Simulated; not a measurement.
**CH5GaO: molecular dynamics**

The plan is to follow the molecule's vibrations and see whether its bonds hold. The start is relaxed first. Runs: 150 steps of 0.25 fs under a Nosé-Hoover thermostat at 1000 K; 150 steps of 0.25 fs at constant energy, with velocities drawn for 2000 K.

All numbers below are computed with an electronic-structure code (RHF/def2-SVP).

### Step 1. The structure to begin with

Bond lengths: Ga1–H2 1.570 Å, Ga1–O3 1.790 Å, O3–H4 1.010 Å, Ga1–C5 1.980 Å, C5–H6 1.110 Å, C5–H7 1.110 Å, C5–H8 1.110 Å. Angles: H2–Ga1–O3 120.0°, H2–Ga1–C5 120.0°, O3–Ga1–C5 120.0°, Ga1–O3–H4 109.5°, Ga1–C5–H6 109.5°, Ga1–C5–H7 109.5°, Ga1–C5–H8 109.5°, H6–C5–H7 109.4°, H6–C5–H8 109.4°, H7–C5–H8 109.4°.

Structure file:

```xyz
8

Ga    0.0000    0.0000    0.0000
H     0.0000    0.0000    1.5700
O     1.5501    0.0000   -0.8950
H     1.8500   -0.9519   -1.0499
C    -1.7147    0.0000   -0.9900
H    -2.2748   -0.9305   -0.7608
H    -2.3188    0.8797   -0.6846
H    -1.5130    0.0508   -2.0803
```

### Step 2. Relaxing the start

Contents of input.yaml:

```yaml
crystal:
  periodic: [false, false, false]
  atoms:
    - { symbol: Ga, position_ang: [0.0, 0.0, 0.0] }
    - { symbol: H, position_ang: [0.0, 0.0, 1.57] }
    - { symbol: O, position_ang: [1.5501, 0.0, -0.895] }
    - { symbol: H, position_ang: [1.85, -0.9519, -1.0499] }
    - { symbol: C, position_ang: [-1.7147, 0.0, -0.99] }
    - { symbol: H, position_ang: [-2.2748, -0.9305, -0.7608] }
    - { symbol: H, position_ang: [-2.3188, 0.8797, -0.6846] }
    - { symbol: H, position_ang: [-1.513, 0.0508, -2.0803] }
basis:
  gaussian: { orbitals: def2-SVP }
hamiltonian:
  xc: hf
relax:
  f_tol: 0.02
  max_steps: 40
output:
  orbitals: {}
```

Launch:

```bash
$ dft run input.yaml --threads 1 --pin off --max-ram 2048MiB --backend cpu --events-out ev --progress --plain --runs-dir out
```

Log (excerpt; [...] marks lines left out):

```text
Warning: RAYON_NUM_THREADS=1 ignored (pool sized by the plan → 1); use --threads N
[...]
Functional definition: HF
[...]
914 factors; integrals over basis functions are off by at most 4.0e-4 eV
[...]
mean field -55472.10572199 eV, -2038.5622849393 hartree, gradient 1.9e-5 eV, S^2 0.000000; 0 other end points of the search recorded, 0 dependent functions left out
[...]
reference -55472.10572199 eV, -2038.5622849393 hartree; 25, 25 occupied and 60, 60 virtual orbitals, 914 factors
relax step   1: F+E_penalty+E_count = -55472.10572199 eV  Δ(F+E_penalty+E_count) = +0.000e0 eV  max|allowed force component| = 3.245e0 eV/Å  Δτ_max = 0.0000 Å  (33 SCF iters, accepted)
[...]
relax step   3: F+E_penalty+E_count = -55472.30578467 eV  Δ(F+E_penalty+E_count) = -3.535e-2 eV  max|allowed force component| = 3.091e-1 eV/Å  Δτ_max = 0.0752 Å  (32 SCF iters, accepted)
[...]
relax step   5: F+E_penalty+E_count = -55472.27433351 eV  Δ(F+E_penalty+E_count) = +8.638e-2 eV  max|allowed force component| = 3.126e0 eV/Å  Δτ_max = 0.1950 Å  (32 SCF iters, rejected (line search))
[...]
relax step   7: F+E_penalty+E_count = -55472.44866890 eV  Δ(F+E_penalty+E_count) = -3.921e-2 eV  max|allowed force component| = 5.565e-1 eV/Å  Δτ_max = 0.1000 Å  (31 SCF iters, accepted)
[...]
relax step   9: F+E_penalty+E_count = -55472.50988864 eV  Δ(F+E_penalty+E_count) = -8.903e-3 eV  max|allowed force component| = 1.009e-1 eV/Å  Δτ_max = 0.0939 Å  (31 SCF iters, accepted)
[...]
relax step  10: F+E_penalty+E_count = -55472.51097297 eV  Δ(F+E_penalty+E_count) = -1.084e-3 eV  max|allowed force component| = 1.494e-2 eV/Å  Δτ_max = 0.0181 Å  (33 SCF iters, accepted)
914 factors; integrals over basis functions are off by at most 5.4e-4 eV
mean field -55472.51097297 eV, -2038.5771776382 hartree, gradient 1.4e-5 eV, S^2 0.000000; 1 other end points of the search recorded, 0 dependent functions left out
[...]
reference -55472.51097297 eV, -2038.5771776382 hartree; 25, 25 occupied and 60, 60 virtual orbitals, 914 factors
Total energy: -55472.51097297 eV, -2038.5771776382 hartree
Atom 0 at    -0.058035    -0.144083    -0.055586 Å, force    -0.001206    -0.000703     0.014029 eV/Å
Atom 1 at     0.185840    -0.075404     1.499905 Å, force    -0.007408     0.001433    -0.009235 eV/Å
Atom 2 at     1.370717    -0.420572    -1.083003 Å, force     0.000402     0.000968    -0.008364 eV/Å
Atom 3 at     2.224212    -0.521610    -0.695008 Å, force     0.008138    -0.000738    -0.000184 eV/Å
Atom 4 at    -1.780004     0.031102    -1.003322 Å, force     0.014943    -0.010883     0.013554 eV/Å
Atom 5 at    -2.426400    -0.821317    -0.777381 Å, force    -0.007935     0.002197    -0.002077 eV/Å
Atom 6 at    -2.313099     0.933001    -0.694071 Å, force    -0.006147     0.005764    -0.001295 eV/Å
Atom 7 at    -1.624431     0.066983    -2.082134 Å, force    -0.000787     0.001963    -0.006429 eV/Å
Dipole moment:    -0.057069     0.023534     0.252316 e Å
```

Wall time 31 s (1 thread of Arm Neoverse N1, shared host); peak memory 0.16 GiB.

Relaxation path:

| step | energy from step 1 (eV) | largest force component (eV/Å) |
| --- | --- | --- |
| 1 | 0.0000 | 3.2453 |
| 2 | -0.1647 | 1.1008 |
| 3 | -0.2001 | 0.3091 |
| 4 | -0.2550 | 0.7302 |
| 5x | -0.1686 | 3.1257 |
| 6 | -0.3037 | 0.2675 |
| 7 | -0.3429 | 0.5565 |
| 8 | -0.3953 | 0.2485 |
| 9 | -0.4042 | 0.1009 |
| 10 | -0.4053 | 0.0149 |

Step 1 is the start. 1 step was tried and not accepted (marked x).

After: Bond lengths: Ga1–H2 1.576 Å, Ga1–O3 1.781 Å, O3–H4 0.943 Å, Ga1–C5 1.973 Å, C5–H6 1.093 Å, C5–H7 1.092 Å, C5–H8 1.091 Å. Angles: H2–Ga1–O3 116.9°, H2–Ga1–C5 127.2°, O3–Ga1–C5 115.9°, Ga1–O3–H4 120.3°, Ga1–C5–H6 110.3°, Ga1–C5–H7 111.3°, Ga1–C5–H8 110.7°, H6–C5–H7 107.3°, H6–C5–H8 108.3°, H7–C5–H8 108.8°.

### Step 3. Run 1

150 steps of 0.25 fs under a Nosé-Hoover thermostat at 1000 K, from the relaxed start.

Contents of input.yaml:

```yaml
crystal:
  periodic: [false, false, false]
  atoms:
    - { symbol: Ga, position_ang: [-0.058035, -0.144083, -0.055586] }
    - { symbol: H, position_ang: [0.18584, -0.075404, 1.499905] }
    - { symbol: O, position_ang: [1.370717, -0.420572, -1.083003] }
    - { symbol: H, position_ang: [2.224212, -0.52161, -0.695008] }
    - { symbol: C, position_ang: [-1.780004, 0.031102, -1.003322] }
    - { symbol: H, position_ang: [-2.4264, -0.821317, -0.777381] }
    - { symbol: H, position_ang: [-2.313099, 0.933001, -0.694071] }
    - { symbol: H, position_ang: [-1.624431, 0.066983, -2.082134] }
basis:
  gaussian: { orbitals: def2-SVP }
hamiltonian:
  xc: hf
md:
  timestep: 0.25
  n_steps: 150
  ensemble: nvt_nose_hoover
  temperature: 1000.0
  initial_velocities: maxwell_boltzmann
  seed: 400685
  nose_hoover: { tau: 1.0, chain_length: 1 }
```

Launch:

```bash
$ dft run input.yaml --threads 1 --pin off --max-ram 2048MiB --backend cpu --events-out ev --progress --plain --runs-dir out
```

Log (excerpt; [...] marks lines left out):

```text
Warning: RAYON_NUM_THREADS=1 ignored (pool sized by the plan → 1); use --threads N
[...]
[... 1 set-up line as earlier in the session ...]
[...]
914 factors; integrals over basis functions are off by at most 3.6e-4 eV
[...]
mean field -55472.51097531 eV, -2038.5771777242 hartree, gradient 2.0e-5 eV, S^2 0.000000; 0 other end points of the search recorded, 0 dependent functions left out
[...]
reference -55472.51097531 eV, -2038.5771777242 hartree; 25, 25 occupied and 60, 60 virtual orbitals, 914 factors
md step     0: t =     0.00 fs  T =  1000.0 K  F+E_penalty+E_count = -55472.51097531 eV  E_kin = 0.775560 eV  conserved = -55471.73541532 eV  (32 SCF iters)
[...]
md step    18: t =     4.50 fs  T =  1187.0 K  F+E_penalty+E_count = -55471.97343409 eV  E_kin = 0.920598 eV  conserved = -55471.73447884 eV  (33 SCF iters)
[...]
md step    36: t =     9.00 fs  T =  1140.2 K  F+E_penalty+E_count = -55471.84064530 eV  E_kin = 0.884258 eV  conserved = -55471.73443008 eV  (32 SCF iters)
[...]
md step    54: t =    13.50 fs  T =  1036.4 K  F+E_penalty+E_count = -55471.68830703 eV  E_kin = 0.803774 eV  conserved = -55471.73432952 eV  (32 SCF iters)
[...]
md step    72: t =    18.00 fs  T =   970.9 K  F+E_penalty+E_count = -55471.60183982 eV  E_kin = 0.752962 eV  conserved = -55471.73445241 eV  (34 SCF iters)
md step    73: t =    18.25 fs  T =   989.4 K  F+E_penalty+E_count = -55471.61170645 eV  E_kin = 0.767327 eV  conserved = -55471.73443165 eV  (34 SCF iters)
md step    74: t =    18.50 fs  T =  1011.3 K  F+E_penalty+E_count = -55471.62307984 eV  E_kin = 0.784291 eV  conserved = -55471.73440267 eV  (34 SCF iters)
```

### Step 4. The log goes on: dynamics from the start

Output, continued (excerpt; [...] marks lines left out):

```text
md step    75: t =    18.75 fs  T =  1034.4 K  F+E_penalty+E_count = -55471.63641007 eV  E_kin = 0.802201 eV  conserved = -55471.73436809 eV  (34 SCF iters)
[...]
md step    94: t =    23.50 fs  T =   901.6 K  F+E_penalty+E_count = -55472.03383866 eV  E_kin = 0.699217 eV  conserved = -55471.73514698 eV  (34 SCF iters)
[...]
md step   113: t =    28.25 fs  T =   947.1 K  F+E_penalty+E_count = -55471.48910148 eV  E_kin = 0.734525 eV  conserved = -55471.73455415 eV  (35 SCF iters)
[...]
md step   132: t =    33.00 fs  T =   839.2 K  F+E_penalty+E_count = -55471.54549656 eV  E_kin = 0.650864 eV  conserved = -55471.73483090 eV  (35 SCF iters)
[...]
md step   149: t =    37.25 fs  T =   971.2 K  F+E_penalty+E_count = -55471.29378471 eV  E_kin = 0.753240 eV  conserved = -55471.73398504 eV  (34 SCF iters)
[...]
md step   150: t =    37.50 fs  T =   925.8 K  F+E_penalty+E_count = -55471.27305436 eV  E_kin = 0.717978 eV  conserved = -55471.73391983 eV  (34 SCF iters)
Total energy: -55471.27305436 eV, -2038.5316849684 hartree
Atom 0 at    -0.103723    -0.184442    -0.137046 Å, force     3.152903     0.476697    -0.021302 eV/Å
Atom 1 at     0.273167    -0.095063     1.298820 Å, force     0.060039    -0.132091     1.846982 eV/Å
Atom 2 at     1.641495    -0.386447    -0.882522 Å, force    -3.375278    -1.378896     0.186650 eV/Å
Atom 3 at     2.228204     0.302964    -1.036940 Å, force     0.921659     1.369072    -0.269713 eV/Å
Atom 4 at    -1.865538     0.114859    -0.796637 Å, force    -1.706076     0.163127    -1.927331 eV/Å
Atom 5 at    -2.797362     0.046202    -0.118881 Å, force     1.826951    -0.863752    -1.109654 eV/Å
Atom 6 at    -1.984287     1.157373    -1.180364 Å, force     0.518105    -0.699375    -0.074453 eV/Å
Atom 7 at    -1.791950    -0.577841    -1.721603 Å, force    -1.398303     1.065218     1.368821 eV/Å
Dipole moment:    -0.428504     0.255669    -0.127624 e Å
```

Wall time 6.1 min (1 thread of Arm Neoverse N1, shared host); peak memory 0.15 GiB.

### Step 5. Frames and traces

One step in 8; energies are changes from step 0:

| time (fs) | T (K) | potential energy change (meV/atom) | conserved energy change (meV/atom) |
| --- | --- | --- | --- |
| 0.0 | 1000 | 0.0 | 0.00 |
| 2.0 | 876 | 25.8 | 0.07 |
| 4.0 | 1206 | 61.3 | 0.12 |
| 6.0 | 869 | 76.2 | 0.10 |
| 8.0 | 1095 | 80.8 | 0.10 |
| 10.0 | 974 | 82.2 | 0.10 |
| 12.0 | 922 | 81.3 | 0.05 |
| 14.0 | 1061 | 110.7 | 0.16 |
| 16.0 | 1027 | 119.9 | 0.13 |
| 18.0 | 971 | 113.6 | 0.12 |
| 20.0 | 1089 | 95.3 | 0.14 |
| 22.0 | 912 | 63.7 | 0.05 |
| 24.0 | 933 | 64.2 | 0.05 |
| 26.0 | 1064 | 98.5 | 0.13 |
| 28.0 | 964 | 124.5 | 0.11 |
| 30.0 | 1027 | 151.1 | 0.20 |
| 32.0 | 1115 | 134.1 | 0.13 |
| 34.0 | 775 | 116.0 | 0.07 |
| 36.0 | 1187 | 131.5 | 0.11 |
| 37.5 | 926 | 154.7 | 0.19 |

time (fs), T (K) and a bar:
```
      0.0       1000 ##############
      1.8        877 #####
      3.2       1067 ###################
      5.0       1079 ####################
      6.5        850 ###
      8.2       1134 ########################
      9.8       1017 ###############
     11.5        891 ######
     13.0       1004 ##############
     14.8       1081 ####################
     16.2       1006 ###############
     18.0        971 ############
     19.5       1087 ####################
     21.2        982 #############
     22.8        883 ######
     24.5        973 ############
     26.0       1064 ###################
     27.8        983 #############
     29.2        935 ##########
     31.0       1222 ##############################
     32.5        965 ############
     34.2        802 
     35.8       1162 ##########################
     37.5        926 #########
```

### Step 6. Positions and forces

Positions (Å) and forces (eV/Å):

```xyz
8
time_fs=4.8 T=1140 dE=0.5565
Ga   -0.046   -0.154   -0.062   -1.650    0.347   -1.472
H     0.110    0.028    1.408    0.148    0.103    1.497
O     1.358   -0.418   -1.045    1.029   -0.160   -0.756
H     2.212   -0.281   -0.681    0.309   -0.124    0.039
C    -1.807    0.056   -1.002   -0.269   -0.175   -2.053
H    -2.389   -0.858   -0.789   -0.542    0.910    1.124
H    -2.200    1.072   -0.718   -0.390   -1.455    0.206
H    -1.969   -0.015   -2.139    1.367    0.554    1.414
8
time_fs=9.5 T=1063 dE=0.6693
Ga   -0.037   -0.166   -0.073   -3.122    1.077    0.865
H     0.041    0.165    1.530   -0.002   -0.317   -0.830
O     1.361   -0.417   -1.005    3.570    0.447   -0.694
H     2.183   -0.008   -0.691   -1.036   -0.908   -0.551
C    -1.842    0.079   -1.028    0.929   -1.932    2.438
H    -2.449   -0.729   -0.580   -0.191    0.634    0.512
H    -2.153    1.033   -0.685   -0.782    0.987    0.631
H    -2.144   -0.019   -2.020    0.633    0.013   -2.371
8
time_fs=14.0 T=1061 dE=0.8857
Ga   -0.037   -0.174   -0.083   -3.256    1.270    0.962
H    -0.021    0.241    1.531    0.100   -0.478   -1.067
O     1.399   -0.414   -0.979    0.619   -1.034   -1.335
H     2.096    0.142   -0.754    1.585    0.674    0.319
C    -1.869    0.077   -1.026   -0.916    0.770    1.870
H    -2.541   -0.484   -0.306    0.359   -0.405   -1.539
H    -2.219    1.078   -0.587    0.897   -0.659   -1.276
H    -2.140   -0.001   -2.141    0.613   -0.140    2.066
8
time_fs=18.8 T=1034 dE=0.8746
Ga   -0.046   -0.180   -0.092   -2.097    0.577   -1.507
H    -0.076    0.246    1.352    0.259    0.097    1.322
O     1.468   -0.414   -0.959    1.349    1.087   -0.180
H     2.105    0.307   -0.832   -0.687   -1.280   -0.173
C    -1.909    0.082   -0.984    1.763    0.508    2.909
H    -2.611   -0.272   -0.233   -0.593   -1.728   -0.794
H    -2.152    1.087   -0.679    0.688    1.453   -0.576
H    -2.038   -0.017   -2.027   -0.682   -0.714   -1.001
8
time_fs=23.5 T=902 dE=0.4771
Ga   -0.060   -0.183   -0.103   -0.617    0.464   -0.667
H    -0.074    0.253    1.388    0.348   -0.107    0.518
O     1.533   -0.410   -0.946   -1.178   -0.149    0.131
H     2.101    0.337   -0.909    0.401    0.130    0.076
C    -1.921    0.099   -0.913    0.841    0.663   -1.030
H    -2.740   -0.351   -0.328    0.371    0.303   -0.178
H    -1.976    1.234   -0.870   -0.215   -1.260    0.208
H    -2.037   -0.145   -1.998    0.049   -0.044    0.942
8
time_fs=28.0 T=964 dE=0.9962
Ga   -0.076   -0.185   -0.116    0.942    0.641    1.524
H     0.007    0.237    1.551    0.168   -0.538   -1.428
O     1.585   -0.405   -0.932   -1.753    0.239    0.335
H     2.157    0.351   -0.968   -0.089   -0.213    0.143
C    -1.915    0.123   -0.850    0.496   -2.271   -2.608
H    -2.810   -0.395   -0.451    0.559    1.373    1.057
H    -1.841    1.197   -1.023   -1.095    0.246    0.594
H    -2.038   -0.304   -1.881    0.773    0.523    0.383
8
time_fs=32.8 T=896 dE=0.9858
Ga   -0.095   -0.186   -0.130    2.634    0.664    2.083
H     0.156    0.103    1.498   -0.111   -0.381   -0.943
O     1.631   -0.396   -0.907   -1.859    0.589    0.091
H     2.232    0.343   -1.025   -0.724   -0.630    0.252
C    -1.892    0.126   -0.805    0.739   -0.460   -1.534
H    -2.827   -0.194   -0.389   -0.224    0.288    1.330
H    -1.873    1.170   -1.123   -0.435    0.112    0.116
H    -1.893   -0.463   -1.697   -0.019   -0.182   -1.395
8
time_fs=37.5 T=926 dE=1.2379
Ga   -0.104   -0.184   -0.137    3.153    0.477   -0.021
H     0.273   -0.095    1.299    0.060   -0.132    1.847
O     1.641   -0.386   -0.882   -3.375   -1.379    0.187
H     2.228    0.303   -1.037    0.922    1.369   -0.270
C    -1.865    0.115   -0.797   -1.706    0.163   -1.927
H    -2.797    0.046   -0.119    1.827   -0.864   -1.110
H    -1.984    1.157   -1.180    0.518   -0.699   -0.074
H    -1.792   -0.578   -1.722   -1.398    1.065    1.369
```

On run 1: Against a set 1000 K the second half averages 1002 K with a spread of 109 K. A thermostat time of 1 fs is as short as the fastest vibrations or shorter, so the thermostat can drive swings of its own. The conserved energy strays from its start by at most 0.21 meV/atom, 0.2 % of the mean kinetic energy, so a step of 0.25 fs is short enough over this time. No bond forms or breaks.

[end of part 1 of 2]
